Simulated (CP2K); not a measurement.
# GFN2-xTB run of C2HF3Ti (SMILES C#[C][Ti]([F])([F])[F])

Aim: the vertical ionisation energy of C2HF3Ti at GFN2-xTB, from 2 runs. 

The calculation is run with CP2K 2026.2.

2 further runs of the same task are left out: 1 that didn't finish, 1 set aside as unsound or not needed.

**1. The system as given**

The species is C2HF3Ti (7 atoms), meant as a singlet with charge 0. SMILES: `C#[C][Ti]([F])([F])[F]`. Geometry: a GFN2-xTB relaxation, a rough one for these elements and not checked as a minimum.

Bond lengths: C1–C2 1.209 Å, C2–Ti3 1.998 Å, Ti3–F4 1.708 Å, Ti3–F5 1.708 Å, Ti3–F6 1.709 Å, C1–H7 1.057 Å. Angles: C1–C2–Ti3 179.7°, C2–Ti3–F4 106.6°, C2–Ti3–F5 106.5°, C2–Ti3–F6 106.6°, F4–Ti3–F5 112.2°, F4–Ti3–F6 112.2°, F5–Ti3–F6 112.2°, C2–C1–H7 179.9°.

**2. A single-point energy at GFN2-xTB**

Input file molecule.xyz:

```xyz
7

C      0.019350    -1.509310     1.406190
C      0.005680    -0.622370     0.584610
Ti    -0.011440     0.837330    -0.780110
F     -1.236660     0.441440    -1.902340
F      1.540270     0.851380    -1.494720
F     -0.348290     2.285920     0.060870
H      0.031090    -2.284400     2.125490
```

Input file calc.inp:

```
&GLOBAL
 PROJECT calc
 RUN_TYPE ENERGY
 PRINT_LEVEL MEDIUM
&END GLOBAL
&FORCE_EVAL
 METHOD QS
 &DFT
  &QS
   METHOD XTB
   EPS_DEFAULT 1.0E-10
   &XTB
    GFN_TYPE TBLITE
    &TBLITE
     METHOD GFN2
    &END TBLITE
    CHECK_ATOMIC_CHARGES F
   &END XTB
  &END QS
  &POISSON
   PERIODIC NONE
   POISSON_SOLVER ANALYTIC
  &END POISSON
  &SCF
   SCF_GUESS ATOMIC
   EPS_SCF 1.0E-06
   MAX_SCF 150
   ADDED_MOS 2
   &DIAGONALIZATION
    ALGORITHM STANDARD
   &END DIAGONALIZATION
   &MIXING
    METHOD DIRECT_P_MIXING
    ALPHA 0.4
   &END MIXING
   &SMEAR ON
    METHOD FERMI_DIRAC
    ELECTRONIC_TEMPERATURE [K] 300
   &END SMEAR
  &END SCF
  &PRINT
   &MOMENTS
    PERIODIC F
    REFERENCE COM
    MAX_MOMENT 1
   &END MOMENTS
   &MO ON
    ENERGIES T
    OCCUPATION_NUMBERS T
    NDIGITS 6
    &EACH
     QS_SCF 0
    &END EACH
    ADD_LAST NUMERIC
   &END MO
   &HIRSHFELD OFF
   &END HIRSHFELD
  &END PRINT
 &END DFT
 &SUBSYS
  &CELL
   ABC 12.8 14.6 14
   PERIODIC NONE
  &END CELL
  &TOPOLOGY
   COORD_FILE_NAME molecule.xyz
   COORD_FILE_FORMAT XYZ
   &CENTER_COORDINATES
   &END CENTER_COORDINATES
  &END TOPOLOGY
 &END SUBSYS
&END FORCE_EVAL
```

On the command line:

```bash
OMP_NUM_THREADS=1 cp2k.psmp -i calc.inp -o calc.out
```

The log of the run:

```text
CP2K| version string:                                       CP2K version 2026.2
[...]
 GLOBAL| Method name                                                        CP2K
[...]
 GLOBAL| Run type                                                         ENERGY
[...]
                             - Atoms:                                          7
[...]
                             - Spherical basis functions:                     30
[...]
 Number of electrons:                                                         34
[...]
  *** SCF run converged in    16 steps ***
[...]
  Fermi energy:                                                -0.26828864029750
[...]
 TB_DIPOLE| Moment [Debye]          0.02286326      -2.06898791       1.92656980
 TB_DIPOLE| Derivative [a.u.]       0.00000000       0.00000000       0.00000000
[...]
 ENERGY| Total FORCE_EVAL ( QS ) energy [hartree]            -20.645862170605035
[...]
```

It took 0.99 s on 1 thread of Intel Xeon 6975P-C (Granite Rapids), shared host; peak memory 0.19 GiB.

**3. The doublet cation, same level**

molecule.xyz is that of step 2.

Input file molecule.inp:

```
&GLOBAL
  PROJECT_NAME molecule
  RUN_TYPE ENERGY
  PRINT_LEVEL MEDIUM
&END GLOBAL

&FORCE_EVAL
  METHOD QUICKSTEP
  &DFT
    CHARGE 1
    MULTIPLICITY 2
    UKS T
    &QS
      METHOD XTB
      EPS_DEFAULT 1.0E-10
      &XTB
        GFN_TYPE TBLITE
        &TBLITE
          METHOD GFN2
        &END TBLITE
        CHECK_ATOMIC_CHARGES F
      &END XTB
    &END QS
    # no periodic images
    &POISSON
      PERIODIC NONE
      POISSON_SOLVER ANALYTIC
    &END POISSON
    # SCF settings
    &SCF
      SCF_GUESS ATOMIC
      EPS_SCF 1.0E-06
      MAX_SCF 150
      ADDED_MOS 2
      &DIAGONALIZATION
        ALGORITHM STANDARD
      &END DIAGONALIZATION
      &MIXING
        METHOD DIRECT_P_MIXING
        ALPHA 0.4
      &END MIXING
      &SMEAR ON
        METHOD FERMI_DIRAC
        ELECTRONIC_TEMPERATURE [K] 300
      &END SMEAR
    &END SCF
    # extra output
    &PRINT
      &MOMENTS
        PERIODIC F
        REFERENCE COM
        MAX_MOMENT 1
      &END MOMENTS
      &MO ON
        ENERGIES T
        OCCUPATION_NUMBERS T
        NDIGITS 6
        &EACH
          QS_SCF 0
        &END EACH
        ADD_LAST NUMERIC
      &END MO
      &HIRSHFELD OFF
      &END HIRSHFELD
    &END PRINT
  &END DFT
  # structure
  &SUBSYS
    # vacuum box
    &CELL
      ABC 12.8 14.6 14
      PERIODIC NONE
    &END CELL
    &TOPOLOGY
      COORD_FILE_NAME molecule.xyz
      COORD_FILE_FORMAT XYZ
      &CENTER_COORDINATES
      &END CENTER_COORDINATES
    &END TOPOLOGY
  &END SUBSYS
&END FORCE_EVAL
```

On the command line:

```bash
OMP_NUM_THREADS=1 cp2k.psmp molecule.inp > molecule.out
```

The log of the run:

```text
CP2K| version string:                                       CP2K version 2026.2
[...]
 GLOBAL| Method name                                                        CP2K
[...]
 GLOBAL| Run type                                                         ENERGY
[...]
                             - Atoms:                                          7
[...]
                             - Spherical basis functions:                     30
[...]
 Number of electrons:                                                         17
[...]
  *** SCF run converged in    19 steps ***
[...]
  Fermi energy:                                                -0.70668382873915
[...]
 TB_DIPOLE| Moment [Debye]          0.06615421      -5.31141993       4.94944685
 TB_DIPOLE| Derivative [a.u.]       0.00000000       0.00000000       0.00000000
[...]
 ENERGY| Total FORCE_EVAL ( QS ) energy [hartree]            -20.049943247166098
[...]
```

Run time: 1.1 s. Hardware: 1 thread of Intel Xeon 6975P-C (Granite Rapids), shared host; peak memory 0.19 GiB.

**4. What came out**

At GFN2-xTB:

| quantity | value |
| --- | --- |
| singlet C2HF3Ti: total energy | -20.64586 Eh |
| singlet C2HF3Ti: dipole moment (from atomic charges alone) | 2.83 D |
| singlet C2HF3Ti: HOMO energy | -12.27 eV |
| singlet C2HF3Ti: LUMO energy | -6.40 eV |
| singlet C2HF3Ti: HOMO–LUMO gap | 5.87 eV |
| doublet cation: total energy | -20.04994 Eh |
| doublet cation: HOMO energy (highest over α and β) | -19.40 eV |
| doublet cation: LUMO energy (lowest over α and β) | -19.06 eV |
| vertical ionisation energy (to the doublet cation) | 16.216 eV |

What this shows: The vertical ionisation energy comes to 16.22 eV (1565 kJ/mol). No empirical shift is applied, and without it xTB methods put this difference several eV too high. The dipole (singlet C2HF3Ti) comes from point charges on the atoms alone, without atomic dipoles, so it is partial.
